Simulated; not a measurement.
# CH₃AlF₂: an energy map over bond length C1–H5 and angle H5–C1–Al2

Aim: map the energy of CH3AlF2, SMILES [CH3][Al]([F])[F] over two coordinates, and find its wells, ridges and stiffness.

Method: RKS PBE0-D4/def2-TZVP; program: unnamed code.

## (1) The starting structure

SMILES `[CH3][Al]([F])[F]`, 7 atoms, charge 0, spin multiplicity 1.

Atoms are counted from 1 here; the program's logs count them from 0.

Bond lengths: C1–Al2 1.938 Å, C1–H5 1.108 Å, C1–H6 1.110 Å, C1–H7 1.110 Å, Al2–F3 1.674 Å, Al2–F4 1.674 Å. Angles: Al2–C1–H5 112.2°, Al2–C1–H6 110.4°, Al2–C1–H7 110.6°, H5–C1–H6 108.3°, H5–C1–H7 108.3°, H6–C1–H7 106.9°, C1–Al2–F3 121.7°, C1–Al2–F4 122.8°, F3–Al2–F4 115.5°.

Geometry (Å):

```xyz
7
CH3AlF2
C    -0.1756    0.9394   -0.1683
Al    0.1737   -0.9412    0.1426
F     1.4716   -1.4536    1.0677
F    -0.7878   -2.1587   -0.4856
H    -1.0598    1.0986   -0.8165
H    -0.3504    1.4647    0.7938
H     0.7001    1.4252   -0.6466
```

This geometry comes from a loose relaxation at PBE in a small basis, which is not shown.

## (2) Geometry optimisation

File input.yaml:

```yaml
crystal:
  periodic: [false, false, false]
  atoms:
    - { symbol: C, position_ang: [-0.175627, 0.939367, -0.168255] }
    - { symbol: Al, position_ang: [0.173731, -0.941189, 0.142574] }
    - { symbol: F, position_ang: [1.471571, -1.453633, 1.067653] }
    - { symbol: F, position_ang: [-0.7878, -2.158697, -0.485569] }
    - { symbol: H, position_ang: [-1.059846, 1.098557, -0.816506] }
    - { symbol: H, position_ang: [-0.350382, 1.464728, 0.793812] }
    - { symbol: H, position_ang: [0.700053, 1.425177, -0.646589] }
basis:
  gaussian: { orbitals: def2-TZVP }
hamiltonian:
  xc: pbe0
  dispersion: d4
output:
  forces: true
relax:
  f_tol: 0.003
  max_steps: 120
```

On the command line:

```sh
dft run input.yaml --threads 1 --pin off --max-ram 2560MiB --backend cpu --events-out ev --progress --plain --runs-dir out
```

Log:

```text
Warning: RAYON_NUM_THREADS=1 ignored (pool sized by the plan → 1); use --threads N
The last accepted step is kept in <dir> (removed where the run ends without a failure and the disk answers)
Engine: dft, aarch64-unknown-linux-gnu
Functional definition: PBE0
  parameter a = 0.25
  parameter kappa = 0.804
  parameter beta = 0.06672455060314922
  exchange = (1 - a)*pbe_x(kappa = kappa, mu = beta*pi^2/3) + a*exact_x
  correlation = pbe_c(beta = beta)
903 factors; their error is unknown
mean field evaluation 1: about -13105.9734 eV, gradient 6.9e1 eV
mean field evaluation 2: about -13098.8107 eV, gradient 9.6e1 eV
mean field evaluation 4: about -13114.4790 eV, gradient 3.4e0 eV
mean field evaluation 8: about -13114.5032 eV, gradient 4.8e-2 eV
mean field evaluation 16: about -13114.5332 eV, gradient 1.3e-5 eV
mean field -13114.53319388 eV, -481.9502055253 hartree, gradient 1.3e-5 eV, S^2 0.000000; 0 other end points of the search recorded, 0 dependent functions left out
the calculation of the forces begins
reference -13114.53322417 eV, -481.9502066385 hartree; 20, 20 occupied and 128, 128 virtual orbitals, 903 factors
relax step   1: F+E_penalty+E_count = -13114.61345605 eV  Δ(F+E_penalty+E_count) = +0.000e0 eV  max|allowed force component| = 6.741e-1 eV/Å  Δτ_max = 0.0000 Å  (26 SCF iters, accepted)
these checks for a lower state are left out or cut short: starts, cluster_reference, orbital_swaps, neighbouring_geometries, increment
903 factors; their error is unknown
mean field -13114.56376909 eV, -481.9513291433 hartree, gradient 2.5e-5 eV, S^2 0.000000; 0 other end points of the search recorded, 0 dependent functions left out
the calculation of the forces begins
reference -13114.56379936 eV, -481.9513302557 hartree; 20, 20 occupied and 128, 128 virtual orbitals, 903 factors
relax step   2: F+E_penalty+E_count = -13114.64429487 eV  Δ(F+E_penalty+E_count) = -3.084e-2 eV  max|allowed force component| = 4.714e-1 eV/Å  Δτ_max = 0.0169 Å  (27 SCF iters, accepted)
these checks for a lower state are left out or cut short: starts, cluster_reference, orbital_swaps, neighbouring_geometries, increment
903 factors; their error is unknown
mean field -13114.57353998 eV, -481.9516882171 hartree, gradient 2.5e-5 eV, S^2 0.000000; 0 other end points of the search recorded, 0 dependent functions left out
the calculation of the forces begins
reference -13114.57357029 eV, -481.9516893309 hartree; 20, 20 occupied and 128, 128 virtual orbitals, 903 factors
relax step   3: F+E_penalty+E_count = -13114.65436829 eV  Δ(F+E_penalty+E_count) = -1.007e-2 eV  max|allowed force component| = 2.739e-2 eV/Å  Δτ_max = 0.0196 Å  (28 SCF iters, accepted)
these checks for a lower state are left out or cut short: starts, cluster_reference, orbital_swaps, neighbouring_geometries, increment
903 factors; their error is unknown
mean field evaluation 32: about -13114.5439 eV, gradient 2.8e-1 eV
mean field -13114.57349710 eV, -481.9516866413 hartree, gradient 2.5e-5 eV, S^2 0.000000; 0 other end points of the search recorded, 0 dependent functions left out
the calculation of the forces begins
reference -13114.57352741 eV, -481.9516877550 hartree; 20, 20 occupied and 128, 128 virtual orbitals, 903 factors
relax step   4: F+E_penalty+E_count = -13114.65432419 eV  Δ(F+E_penalty+E_count) = +4.410e-5 eV  max|allowed force component| = 5.989e-2 eV/Å  Δτ_max = 0.0022 Å  (29 SCF iters, rejected (line search))
these checks for a lower state are left out or cut short: starts, cluster_reference, orbital_swaps, neighbouring_geometries, increment
903 factors; their error is unknown
mean field -13114.57361977 eV, -481.9516911493 hartree, gradient 8.4e-5 eV, S^2 0.000000; 0 other end points of the search recorded, 0 dependent functions left out
the calculation of the forces begins
reference -13114.57365008 eV, -481.9516922631 hartree; 20, 20 occupied and 128, 128 virtual orbitals, 903 factors
relax step   5: F+E_penalty+E_count = -13114.65444286 eV  Δ(F+E_penalty+E_count) = -7.457e-5 eV  max|allowed force component| = 2.063e-2 eV/Å  Δτ_max = 0.0011 Å  (19 SCF iters, accepted)
these checks for a lower state are left out or cut short: starts, cluster_reference, orbital_swaps, neighbouring_geometries, increment
903 factors; their error is unknown
mean field -13114.57373729 eV, -481.9516954682 hartree, gradient 2.5e-5 eV, S^2 0.000000; 0 other end points of the search recorded, 0 dependent functions left out
the calculation of the forces begins
reference -13114.57376759 eV, -481.9516965816 hartree; 20, 20 occupied and 128, 128 virtual orbitals, 903 factors
relax step   6: F+E_penalty+E_count = -13114.65456473 eV  Δ(F+E_penalty+E_count) = -1.219e-4 eV  max|allowed force component| = 4.942e-3 eV/Å  Δτ_max = 0.0045 Å  (29 SCF iters, accepted)
these checks for a lower state are left out or cut short: starts, cluster_reference, orbital_swaps, neighbouring_geometries, increment
903 factors; their error is unknown
mean field -13114.57375231 eV, -481.9516960201 hartree, gradient 2.3e-5 eV, S^2 0.000000; 0 other end points of the search recorded, 0 dependent functions left out
the calculation of the forces begins
reference -13114.57378261 eV, -481.9516971336 hartree; 20, 20 occupied and 128, 128 virtual orbitals, 903 factors
relax step   7: F+E_penalty+E_count = -13114.65457171 eV  Δ(F+E_penalty+E_count) = -6.978e-6 eV  max|allowed force component| = 7.043e-4 eV/Å  Δτ_max = 0.0016 Å  (21 SCF iters, accepted)
903 factors; their error is unknown
mean field evaluation 64: about -13114.5435 eV, gradient 2.2e-1 eV
mean field -13114.57375231 eV, -481.9516960201 hartree, gradient 2.2e-5 eV, S^2 0.000000; 1 other end points of the search recorded, 0 dependent functions left out
the calculation of the forces begins
reference -13114.57378261 eV, -481.9516971336 hartree; 20, 20 occupied and 128, 128 virtual orbitals, 903 factors
Total energy: -13114.65460201 eV, -481.9546671917 hartree
Atom 0 at    -0.173179     0.930949    -0.165550 Å, force    -0.000704    -0.000305    -0.000409 eV/Å
Atom 1 at     0.174244    -0.938120     0.142722 Å, force    -0.000107    -0.000284    -0.000123 eV/Å
Atom 2 at     1.449625    -1.435681     1.052951 Å, force     0.000007    -0.000254     0.000105 eV/Å
Atom 3 at    -0.776374    -2.125618    -0.480687 Å, force     0.000329     0.000441     0.000242 eV/Å
Atom 4 at    -1.045429     1.080859    -0.803938 Å, force     0.000417     0.000166     0.000222 eV/Å
Atom 5 at    -0.345224     1.451633     0.780503 Å, force    -0.000040     0.000015     0.000226 eV/Å
Atom 6 at     0.688036     1.410289    -0.638881 Å, force     0.000098     0.000221    -0.000263 eV/Å
Dipole moment:    -0.086060     0.453303    -0.076161 e Å
```

Run time: 31 s. Hardware: 1 thread of Arm Neoverse V2, shared host; peak memory 0.25 GiB.

The steps of the relaxation:

| step | energy from step 1 (eV) | largest force component (eV/Å) |
| --- | --- | --- |
| 1 | 0.0000 | 0.6741 |
| 2 | -0.0308 | 0.4714 |
| 3 | -0.0409 | 0.0274 |
| 4 | -0.0409 | 0.0599 |
| 5 | -0.0410 | 0.0206 |
| 6 | -0.0411 | 0.0049 |
| 7 | -0.0411 | 0.0007 |

Distances of close pairs at the start and the end, largest changes first:

| bond | before (Å) | after (Å) | change (Å) |
| --- | --- | --- | --- |
| Al2–F3 | 1.674 | 1.644 | -0.030 |
| Al2–F4 | 1.674 | 1.644 | -0.030 |
| C1–H5 | 1.108 | 1.091 | -0.017 |
| C1–H6 | 1.110 | 1.093 | -0.017 |
| C1–H7 | 1.110 | 1.093 | -0.016 |
| C1–Al2 | 1.938 | 1.926 | -0.012 |

## (3) The grid

The axes are (1) bond length C1–H5: 15 values from 0.895 to 1.637 Å; (2) angle H5–C1–Al2: 15 values from 86.8 to 136.8 °.

Nothing else is relaxed (all other coordinates rigid). Energies count from the relaxed molecule at the same level.

Of the runs on the grid, 3 are shown in the steps below; the others differ only in the two coordinates.

## (4) Point bond length C1–H5 = 1.425 Å, angle H5–C1–Al2 = 122.5°

File input.yaml:

```yaml
crystal:
  periodic: [false, false, false]
  atoms:
    - { symbol: C, position_ang: [-0.173179, 0.930949, -0.16555] }
    - { symbol: Al, position_ang: [0.174244, -0.93812, 0.142722] }
    - { symbol: F, position_ang: [1.449625, -1.435681, 1.052951] }
    - { symbol: F, position_ang: [-0.776374, -2.125618, -0.480687] }
    - { symbol: H, position_ang: [-1.259173, 1.385611, -0.968373] }
    - { symbol: H, position_ang: [-0.345224, 1.451633, 0.780503] }
    - { symbol: H, position_ang: [0.688036, 1.410289, -0.638881] }
basis:
  gaussian: { orbitals: def2-TZVP }
hamiltonian:
  xc: pbe0
  dispersion: d4
output:
  forces: true
```

On the command line:

```sh
dft run input.yaml --threads 1 --pin off --max-ram 2560MiB --backend cpu --events-out ev --progress --plain --runs-dir out
```

Log:

```text
Warning: RAYON_NUM_THREADS=1 ignored (pool sized by the plan → 1); use --threads N
[... 7 set-up lines as earlier in the session ...]
903 factors; their error is unknown
mean field evaluation 1: about -13104.9365 eV, gradient 6.8e1 eV
mean field evaluation 2: about -13096.9774 eV, gradient 9.6e1 eV
mean field evaluation 4: about -13113.3902 eV, gradient 4.2e0 eV
mean field evaluation 8: about -13113.4306 eV, gradient 5.3e-2 eV
mean field evaluation 16: about -13113.4601 eV, gradient 2.0e-5 eV
mean field -13113.46005270 eV, -481.9107683142 hartree, gradient 2.0e-5 eV, S^2 0.000000; 0 other end points of the search recorded, 0 dependent functions left out
the calculation of the forces begins
reference -13113.46008378 eV, -481.9107694564 hartree; 20, 20 occupied and 128, 128 virtual orbitals, 903 factors
Total energy: -13113.54758465 eV, -481.9139850542 hartree
Atom 0 at    -0.173179     0.930949    -0.165550 Å, force    -3.079728     1.737206    -2.292155 eV/Å
Atom 1 at     0.174244    -0.938120     0.142722 Å, force    -0.403641    -0.046504    -0.291916 eV/Å
Atom 2 at     1.449625    -1.435681     1.052951 Å, force    -0.030964     0.097224    -0.024035 eV/Å
Atom 3 at    -0.776374    -2.125618    -0.480687 Å, force     0.059434    -0.015765     0.043834 eV/Å
Atom 4 at    -1.259173     1.385611    -0.968373 Å, force     3.408410    -1.872269     2.533131 eV/Å
Atom 5 at    -0.345224     1.451633     0.780503 Å, force     0.028948     0.049757     0.006919 eV/Å
Atom 6 at     0.688036     1.410289    -0.638881 Å, force     0.017541     0.050350     0.024222 eV/Å
Dipole moment:    -0.035160     0.452827    -0.039139 e Å
```

Run time: 4.1 s. Hardware: 1 thread of Arm Neoverse V2, shared host; peak memory 0.24 GiB.

Energy on the map's scale: 1.11 eV.

## (5) Point bond length C1–H5 = 1.107 Å, angle H5–C1–Al2 = 111.8°

input.yaml, as its differences from that of step 4:

```diff
@@ -7,3 +7,3 @@
     - { symbol: F, position_ang: [-0.776374, -2.125618, -0.480687] }
-    - { symbol: H, position_ang: [-1.259173, 1.385611, -0.968373] }
+    - { symbol: H, position_ang: [-1.057984, 1.083281, -0.813134] }
     - { symbol: H, position_ang: [-0.345224, 1.451633, 0.780503] }
```

On the command line:

```sh
dft run input.yaml --threads 1 --pin off --max-ram 2560MiB --backend cpu --events-out ev --progress --plain --runs-dir out
```

Log:

```text
Warning: RAYON_NUM_THREADS=1 ignored (pool sized by the plan → 1); use --threads N
[... 7 set-up lines as earlier in the session ...]
903 factors; their error is unknown
mean field evaluation 1: about -13105.9163 eV, gradient 7.0e1 eV
mean field evaluation 2: about -13099.2759 eV, gradient 9.5e1 eV
mean field evaluation 4: about -13114.5155 eV, gradient 3.4e0 eV
mean field evaluation 8: about -13114.5396 eV, gradient 4.7e-2 eV
mean field evaluation 16: about -13114.5697 eV, gradient 1.6e-5 eV
mean field -13114.56969683 eV, -481.9515469837 hartree, gradient 1.6e-5 eV, S^2 0.000000; 0 other end points of the search recorded, 0 dependent functions left out
the calculation of the forces begins
reference -13114.56972713 eV, -481.9515480973 hartree; 20, 20 occupied and 128, 128 virtual orbitals, 903 factors
Total energy: -13114.65054189 eV, -481.9545179851 hartree
Atom 0 at    -0.173179     0.930949    -0.165550 Å, force    -0.378014     0.060479    -0.276417 eV/Å
Atom 1 at     0.174244    -0.938120     0.142722 Å, force    -0.009115    -0.001026    -0.006628 eV/Å
Atom 2 at     1.449625    -1.435681     1.052951 Å, force    -0.000039     0.000963     0.000033 eV/Å
Atom 3 at    -0.776374    -2.125618    -0.480687 Å, force     0.001420    -0.000053     0.001050 eV/Å
Atom 4 at    -1.057984     1.083281    -0.813134 Å, force     0.405670    -0.068385     0.296802 eV/Å
Atom 5 at    -0.345224     1.451633     0.780503 Å, force    -0.011006     0.003943    -0.005875 eV/Å
Atom 6 at     0.688036     1.410289    -0.638881 Å, force    -0.008916     0.004079    -0.008964 eV/Å
Dipole moment:    -0.085032     0.453008    -0.075408 e Å
```

It took 3.9 s on 1 thread of Arm Neoverse V2, shared host; peak memory 0.24 GiB.

On the map this point reads 0.0041 eV.

## (6) Point bond length C1–H5 = 1.584 Å, angle H5–C1–Al2 = 133.2°

input.yaml, as its differences from that of step 5:

```diff
@@ -7,3 +7,3 @@
     - { symbol: F, position_ang: [-0.776374, -2.125618, -0.480687] }
-    - { symbol: H, position_ang: [-1.057984, 1.083281, -0.813134] }
+    - { symbol: H, position_ang: [-1.279475, 1.706189, -0.992695] }
     - { symbol: H, position_ang: [-0.345224, 1.451633, 0.780503] }
```

On the command line:

```sh
dft run input.yaml --threads 1 --pin off --max-ram 2560MiB --backend cpu --events-out ev --progress --plain --runs-dir out
```

Log:

```text
Warning: RAYON_NUM_THREADS=1 ignored (pool sized by the plan → 1); use --threads N
[... 7 set-up lines as earlier in the session ...]
903 factors; their error is unknown
mean field evaluation 1: about -13103.5471 eV, gradient 6.9e1 eV
mean field evaluation 2: about -13094.0551 eV, gradient 9.8e1 eV
mean field evaluation 4: about -13112.4613 eV, gradient 4.9e0 eV
mean field evaluation 8: about -13112.5446 eV, gradient 5.2e-2 eV
mean field -13112.54465135 eV, -481.8771279350 hartree, gradient 2.4e-5 eV, S^2 0.000000; 0 other end points of the search recorded, 0 dependent functions left out
the calculation of the forces begins
reference -13112.54468330 eV, -481.8771291094 hartree; 20, 20 occupied and 128, 128 virtual orbitals, 903 factors
Total energy: -13112.63472264 eV, -481.8804379940 hartree
Atom 0 at    -0.173179     0.930949    -0.165550 Å, force    -2.701276     2.806210    -2.050968 eV/Å
Atom 1 at     0.174244    -0.938120     0.142722 Å, force    -0.625331    -0.095769    -0.451566 eV/Å
Atom 2 at     1.449625    -1.435681     1.052951 Å, force    -0.060369     0.165399    -0.046408 eV/Å
Atom 3 at    -0.776374    -2.125618    -0.480687 Å, force     0.098383    -0.013423     0.072065 eV/Å
Atom 4 at    -1.279475     1.706189    -0.992695 Å, force     2.998302    -2.911097     2.266276 eV/Å
Atom 5 at    -0.345224     1.451633     0.780503 Å, force     0.167974     0.023474     0.072477 eV/Å
Atom 6 at     0.688036     1.410289    -0.638881 Å, force     0.122316     0.025207     0.138125 eV/Å
Dipole moment:     0.007839     0.449215    -0.007764 e Å
```

It took 3.8 s on 1 thread of Arm Neoverse V2, shared host; peak memory 0.24 GiB.

On the map this point reads 2.02 eV.

(Continued in part 2 of 2.)
